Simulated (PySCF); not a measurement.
# C₄H₉B: electronic excitations at several levels of theory, part 2 of 2

PySCF 2.14.0. Atoms count from 0. Earlier steps stand in the parts before.

## 9. Ultraviolet spectrum: CAM-B3LYP/def2-SVPD

What the job is given:

```
{"job": {"kind": "uv", "xc": "CAM-B3LYP", "basis": "def2-SVPD", "ip": true}, "charge": 0, "multiplicity": 1}
B      0.575320     1.660828    -0.262488
C      0.624832     0.176015     0.169693
C      1.429721    -0.147261     1.204186
C     -0.195617    -0.872686    -0.540446
C     -1.687749    -0.731838    -0.256433
H     -0.078743     2.015762    -1.218937
H      1.213398     2.485488     0.352248
H      1.543749    -1.180207     1.558343
H      2.009638     0.617746     1.729611
H     -0.028482    -0.782552    -1.626990
H      0.145070    -1.882471    -0.254755
H     -1.900725    -0.871410     0.814885
H     -2.274440    -1.473071    -0.819894
H     -2.052644     0.268475    -0.539599
```

Level: TDDFT CAM-B3LYP/def2-SVPD, vertical, gas phase, core orbitals frozen in the response.

What it wrote:

```text
coarse grid: 11016 points
cycle   1  E = -182.3440562679  dE =  2.802e-01  |g| = 2.587e-01  |ddm| = 5.749e+00
cycle   2  E = -182.3543126598  dE = -1.026e-02  |g| = 2.073e-01  |ddm| = 8.473e-01
cycle   3  E = -182.3652710686  dE = -1.096e-02  |g| = 4.878e-02  |ddm| = 3.567e-01
cycle   4  E = -182.3657770376  dE = -5.060e-04  |g| = 2.408e-02  |ddm| = 1.026e-01
cycle   5  E = -182.3659230638  dE = -1.460e-04  |g| = 2.562e-03  |ddm| = 4.211e-02
cycle   6  E = -182.3659252975  dE = -2.234e-06  |g| = 6.867e-04  |ddm| = 7.632e-03
final grid: 104392 points
cycle   7  E = -182.4059334983  dE = -2.728e-05  |g| = 3.088e-03  |ddm| = 7.848e-02
cycle   8  E = -182.4059341763  dE = -6.779e-07  |g| = 2.811e-03  |ddm| = 1.189e-02
cycle   9  E = -182.4059362934  dE = -2.117e-06  |g| = 1.022e-04  |ddm| = 4.040e-03
cycle  10  E = -182.4059362997  dE = -6.290e-09  |g| = 5.365e-05  |ddm| = 6.415e-04
cycle  11  E = -182.4059363006  dE = -8.915e-10  |g| = 1.647e-05  |ddm| = 1.668e-04
converged SCF energy = -182.4059363006

Static polarisability (au): isotropic 65.770, principal 51.474 68.272 77.564

Singlet excitations
state   eV       nm        f      main configurations
  1   5.3072    233.6   0.00231   H-1->L 0.89
  2   5.4933    225.7   0.00519   H-2->L 0.88
  3   5.5811    222.2   0.20296   H->L 0.95
  4   6.7607    183.4   0.00176   H-3->L 0.81
  5   7.6616    161.8   0.06857   H->L+1 0.85
  6   7.7659    159.7   0.00722   H-4->L 0.60, H-5->L 0.16, H-3->L 0.08
  7   8.0710    153.6   0.05753   H-5->L 0.39, H-4->L 0.18, H->L+2 0.13
  8   8.1877    151.4   0.09375   H->L+2 0.22, H-1->L+2 0.18, H->L+3 0.18
  9   8.2799    149.7   0.08648   H-5->L 0.29, H->L+2 0.15, H->L+3 0.12
 10   8.5607    144.8   0.00645   H->L+3 0.42, H->L+2 0.27, H->L+4 0.11

Triplet excitations (Tamm-Dancoff, eV): 3.4019 4.7962 4.9662 6.5142
Vertical ionisation energy (delta-SCF) = 10.0345 eV
Vertical electron affinity (delta-SCF) = 0.1294 eV
```

Wall time 66 s (1 thread of Arm Neoverse V2, shared host); peak memory 0.9 GiB.

This run: HOMO -9.23 eV, LUMO -0.86 eV; lowest singlet 5.31 eV.

## 10. Excited states and response: wB97X-D/def2-SVPD

Settings changed since step 9:

```diff
@@ -1,2 +1,2 @@
-{"job": {"kind": "uv", "xc": "CAM-B3LYP", "basis": "def2-SVPD", "ip": true}, "charge": 0, "multiplicity": 1}
+{"job": {"kind": "uv", "xc": "wB97X-D", "basis": "def2-SVPD", "ip": true}, "charge": 0, "multiplicity": 1}
 B      0.575320     1.660828    -0.262488
```

With the program's defaults for keys left out, this is: TDDFT wB97X-D/def2-SVPD, vertical, gas phase, core orbitals frozen in the response.

What it wrote:

```text
coarse grid: 11016 points
cycle   1  E = -182.4162234006  dE =  3.179e-01  |g| = 2.310e-01  |ddm| = 5.029e+00
cycle   2  E = -182.4285217223  dE = -1.230e-02  |g| = 1.514e-01  |ddm| = 7.571e-01
cycle   3  E = -182.4341761771  dE = -5.654e-03  |g| = 4.320e-02  |ddm| = 2.918e-01
cycle   4  E = -182.4346573147  dE = -4.811e-04  |g| = 1.678e-02  |ddm| = 1.003e-01
cycle   5  E = -182.4347303182  dE = -7.300e-05  |g| = 2.037e-03  |ddm| = 3.583e-02
cycle   6  E = -182.4347322329  dE = -1.915e-06  |g| = 6.088e-04  |ddm| = 8.687e-03
final grid: 104392 points
cycle   7  E = -182.4656201263  dE = -7.869e-05  |g| = 3.023e-03  |ddm| = 1.277e-01
cycle   8  E = -182.4656224217  dE = -2.295e-06  |g| = 1.990e-03  |ddm| = 1.927e-02
cycle   9  E = -182.4656234257  dE = -1.004e-06  |g| = 4.601e-04  |ddm| = 4.354e-03
cycle  10  E = -182.4656235055  dE = -7.977e-08  |g| = 1.712e-04  |ddm| = 2.263e-03
cycle  11  E = -182.4656235152  dE = -9.672e-09  |g| = 6.687e-05  |ddm| = 3.434e-04
cycle  12  E = -182.4656235172  dE = -2.008e-09  |g| = 1.260e-05  |ddm| = 2.037e-04
cycle  13  E = -182.4656235173  dE = -1.606e-10  |g| = 3.775e-06  |ddm| = 7.012e-05
converged SCF energy = -182.4656235173

Static polarisability (au): isotropic 65.838, principal 51.814 68.207 77.492

Singlet excitations
state   eV       nm        f      main configurations
  1   5.3512    231.7   0.00244   H-1->L 0.91
  2   5.5417    223.7   0.00706   H-2->L 0.88
  3   5.6239    220.5   0.20408   H->L 0.94
  4   6.7781    182.9   0.00185   H-3->L 0.82
  5   7.7884    159.2   0.00653   H-4->L 0.62, H-5->L 0.15
  6   7.8769    157.4   0.08863   H->L+1 0.78
  7   8.1063    152.9   0.03625   H-5->L 0.48, H-4->L 0.20, H->L+2 0.09
  8   8.2653    150.0   0.06704   H-1->L+2 0.35, H->L+2 0.18, H-1->L+3 0.08
  9   8.3592    148.3   0.14704   H->L+2 0.39, H-5->L 0.20, H->L+3 0.14
 10   8.8034    140.8   0.00619   H-6->L 0.23, H-2->L+2 0.20, H-1->L+2 0.10

Triplet excitations (Tamm-Dancoff, eV): 3.5225 4.8876 5.0919 6.5539
Vertical ionisation energy (delta-SCF) = 9.9728 eV
Vertical electron affinity (delta-SCF) = 0.0476 eV
```

It took 64 s on 1 thread of Arm Neoverse V2, shared host; peak memory 0.83 GiB.

This run: HOMO -9.75 eV, LUMO -0.10 eV; lowest singlet 5.35 eV.

## 11. Ultraviolet spectrum: LC-wPBE/def2-SVPD

Settings changed since step 10:

```diff
@@ -1,2 +1,2 @@
-{"job": {"kind": "uv", "xc": "wB97X-D", "basis": "def2-SVPD", "ip": true}, "charge": 0, "multiplicity": 1}
+{"job": {"kind": "uv", "xc": "LC-wPBE", "basis": "def2-SVPD", "ip": true}, "charge": 0, "multiplicity": 1}
 B      0.575320     1.660828    -0.262488
```

Level: TDDFT LC-wPBE/def2-SVPD, vertical, gas phase, core orbitals frozen in the response.

What it wrote:

```text
coarse grid: 11016 points
cycle   1  E = -182.3435184812  dE =  4.221e-01  |g| = 2.252e-01  |ddm| = 4.965e+00
cycle   2  E = -182.3617349116  dE = -1.822e-02  |g| = 1.019e-01  |ddm| = 6.860e-01
cycle   3  E = -182.3639929019  dE = -2.258e-03  |g| = 5.648e-02  |ddm| = 2.754e-01
cycle   4  E = -182.3648592760  dE = -8.664e-04  |g| = 9.627e-03  |ddm| = 1.053e-01
cycle   5  E = -182.3648867228  dE = -2.745e-05  |g| = 2.358e-03  |ddm| = 2.711e-02
cycle   6  E = -182.3648898559  dE = -3.133e-06  |g| = 7.266e-04  |ddm| = 8.455e-03
final grid: 104392 points
cycle   7  E = -182.3990720255  dE = -2.362e-05  |g| = 3.262e-03  |ddm| = 7.514e-02
cycle   8  E = -182.3990738526  dE = -1.827e-06  |g| = 2.124e-03  |ddm| = 1.352e-02
cycle   9  E = -182.3990750856  dE = -1.233e-06  |g| = 1.941e-04  |ddm| = 3.138e-03
cycle  10  E = -182.3990751044  dE = -1.880e-08  |g| = 1.056e-04  |ddm| = 1.106e-03
cycle  11  E = -182.3990751086  dE = -4.256e-09  |g| = 4.153e-05  |ddm| = 3.202e-04
cycle  12  E = -182.3990751094  dE = -7.761e-10  |g| = 1.078e-05  |ddm| = 1.203e-04
converged SCF energy = -182.3990751094

Static polarisability (au): isotropic 63.972, principal 50.283 65.968 75.665

Singlet excitations
state   eV       nm        f      main configurations
  1   5.4019    229.5   0.00224   H-1->L 0.81
  2   5.6161    220.8   0.00231   H-2->L 0.79
  3   5.8241    212.9   0.22978   H->L 0.96
  4   7.1529    173.3   0.00115   H-3->L 0.61, H-5->L 0.13
  5   8.3350    148.8   0.09380   H->L+1 0.54, H->L+2 0.17
  6   8.3611    148.3   0.02062   H-1->L+4 0.23, H-1->L+5 0.10, H-3->L 0.10
  7   8.4741    146.3   0.00960   H-4->L 0.41, H-8->L 0.12, H-3->L 0.08
  8   8.5948    144.3   0.18155   H->L+4 0.41, H->L+3 0.28, H->L+5 0.12
  9   8.9725    138.2   0.02804   H-5->L 0.56, H-4->L 0.17
 10   9.3095    133.2   0.00708   H-6->L 0.19, H-2->L+4 0.11, H-4->L 0.11

Triplet excitations (Tamm-Dancoff, eV): 3.3249 4.7635 4.9555 6.7674
Vertical ionisation energy (delta-SCF) = 10.0553 eV
```

It took 76 s on 1 thread of Arm Neoverse V2, shared host; peak memory 0.79 GiB.

In short: HOMO -10.58 eV, LUMO 0.30 eV; lowest singlet 5.40 eV.

## 12. Excited states and response: PBE0/6-31G*

Settings changed since step 11:

```diff
@@ -1,2 +1,2 @@
-{"job": {"kind": "uv", "xc": "LC-wPBE", "basis": "def2-SVPD", "ip": true}, "charge": 0, "multiplicity": 1}
+{"job": {"kind": "uv", "xc": "PBE0", "basis": "6-31G*"}, "charge": 0, "multiplicity": 1}
 B      0.575320     1.660828    -0.262488
```

Method: TDDFT PBE0/6-31G*, vertical, gas phase, core orbitals frozen in the response.

What it wrote:

```text
coarse grid: 11016 points
cycle   1  E = -182.4130305135  dE =  1.911e-01  |g| = 3.494e-01  |ddm| = 3.103e+00
cycle   2  E = -182.4049725559  dE =  8.058e-03  |g| = 3.963e-01  |ddm| = 8.155e-01
cycle   3  E = -182.4475435872  dE = -4.257e-02  |g| = 8.012e-02  |ddm| = 4.967e-01
cycle   4  E = -182.4489980956  dE = -1.455e-03  |g| = 2.903e-02  |ddm| = 8.435e-02
cycle   5  E = -182.4492224648  dE = -2.244e-04  |g| = 6.095e-03  |ddm| = 2.998e-02
cycle   6  E = -182.4492346589  dE = -1.219e-05  |g| = 9.962e-04  |ddm| = 7.527e-03
cycle   7  E = -182.4492349168  dE = -2.579e-07  |g| = 2.612e-04  |ddm| = 1.168e-03
final grid: 104392 points
cycle   8  E = -182.4083617313  dE = -2.027e-05  |g| = 6.885e-03  |ddm| = 1.777e-02
cycle   9  E = -182.4083597250  dE =  2.006e-06  |g| = 7.534e-03  |ddm| = 1.572e-02
cycle  10  E = -182.4083754222  dE = -1.570e-05  |g| = 5.803e-04  |ddm| = 8.180e-03
cycle  11  E = -182.4083755018  dE = -7.951e-08  |g| = 2.049e-04  |ddm| = 6.350e-04
cycle  12  E = -182.4083755113  dE = -9.574e-09  |g| = 7.648e-05  |ddm| = 2.253e-04
cycle  13  E = -182.4083755131  dE = -1.742e-09  |g| = 1.077e-05  |ddm| = 8.560e-05
cycle  14  E = -182.4083755131  dE = -2.649e-11  |g| = 3.981e-06  |ddm| = 1.385e-05
converged SCF energy = -182.4083755131

Static polarisability (au): isotropic 55.299, principal 36.091 60.256 69.548

Singlet excitations
state   eV       nm        f      main configurations
  1   5.2504    236.1   0.00091   H-1->L 0.97
  2   5.4705    226.6   0.00094   H-2->L 0.96
  3   5.6025    221.3   0.18465   H->L 0.95
  4   6.4418    192.5   0.00269   H-3->L 0.94
  5   7.3294    169.2   0.00485   H-4->L 0.87
  6   7.6468    162.1   0.02315   H-5->L 0.85, H-4->L 0.09
  7   8.3788    148.0   0.01010   H-1->L+1 0.81
  8   8.5520    145.0   0.21099   H->L+1 0.65, H-6->L 0.23
  9   8.6850    142.8   0.06707   H-6->L 0.52, H->L+1 0.24
 10   8.9560    138.4   0.00528   H-2->L+1 0.74, H-6->L 0.08

Triplet excitations (Tamm-Dancoff, eV): 3.3140 4.7061 4.9264 6.2412
```

It took 5.8 s on 1 thread of Arm Neoverse V2, shared host; peak memory 0.53 GiB.

Key values: HOMO -7.70 eV, LUMO -1.64 eV; lowest singlet 5.25 eV.

## 13. Side by side: electronic excitations

Excitations and ground-state properties, with basis size and wall time:

```
                run  lowest singlet (eV)  brightest (eV)      f  gap (eV)  α (Å³)  μ (D)  functions     time
       HF/def2-SVPD                 6.06            6.06  0.305     11.81    9.38   1.05        172    6.2 s
      LDA/def2-SVPD                 4.42            5.08  0.083      3.87   10.31   1.33        172     97 s
      PBE/def2-SVPD                 4.60            5.00  0.104      3.96   10.14   1.30        172  1.9 min
    B3LYP/def2-SVPD                 5.11            5.35  0.175      5.54    9.89   1.21        172  1.7 min
     PBE0/def2-SVPD                 5.14            8.09  0.192      5.97    9.80   1.21        172     88 s
BHandHLYP/def2-SVPD                 5.64            5.70  0.223      7.92    9.60   1.13        172     24 s
CAM-B3LYP/def2-SVPD                 5.31            5.58  0.203      8.37    9.75   1.15        172     66 s
  wB97X-D/def2-SVPD                 5.35            5.62  0.204      9.65    9.76   1.13        172     64 s
  LC-wPBE/def2-SVPD                 5.40            5.82  0.230     10.89    9.48   1.09        172     76 s
        PBE0/6-31G*                 5.25            8.55  0.211      6.06    8.19   1.21         88    5.8 s
```

## 14. Summary of results

This closing draws on all 2 parts.

| quantity | value |
| --- | --- |
| point group | C1 |
| rotational constants (main isotopes) | 7.61, 3.76, 2.90 GHz |
| lowest singlet (HF/def2-SVPD) | 6.06 eV (205 nm), f = 0.305 |
| lowest triplet | 3.02 eV |
| vertical ionisation energy (ΔSCF) | 8.64 eV |
| range of the lowest singlet | 4.42 to 6.06 eV |

**Reading.** Single values in the summary come from the first run of each kind that ended normally (HF/def2-SVPD), which need not be the best level. Over 4 steps the energy fell by 0.136 eV; of the close pairs, C3–C4 changed most, 1.561 to 1.525 Å. No frequency check was run at this level, so the end point may be a saddle. The lowest singlet, at 6.06 eV, is HOMO→LUMO 0.92 and is bright. The lowest triplet lies 3.04 eV below the lowest singlet (triplets in Tamm-Dancoff, singlets in full TDDFT). At HF/def2-SVPD, the highest states lie near or above the ionisation energy, where they hang on the basis. The orbital energy would give 10.12 eV for ionisation, ΔSCF gives 8.64 eV. The lowest singlet runs from 4.42 eV (LDA/def2-SVPD) to 6.06 eV (HF/def2-SVPD), while the orbital gap spans 3.87 to 11.81 eV. The lowest state need not be the same one in every run. The runs solved for a few states only, so the brightest column depends on that window.
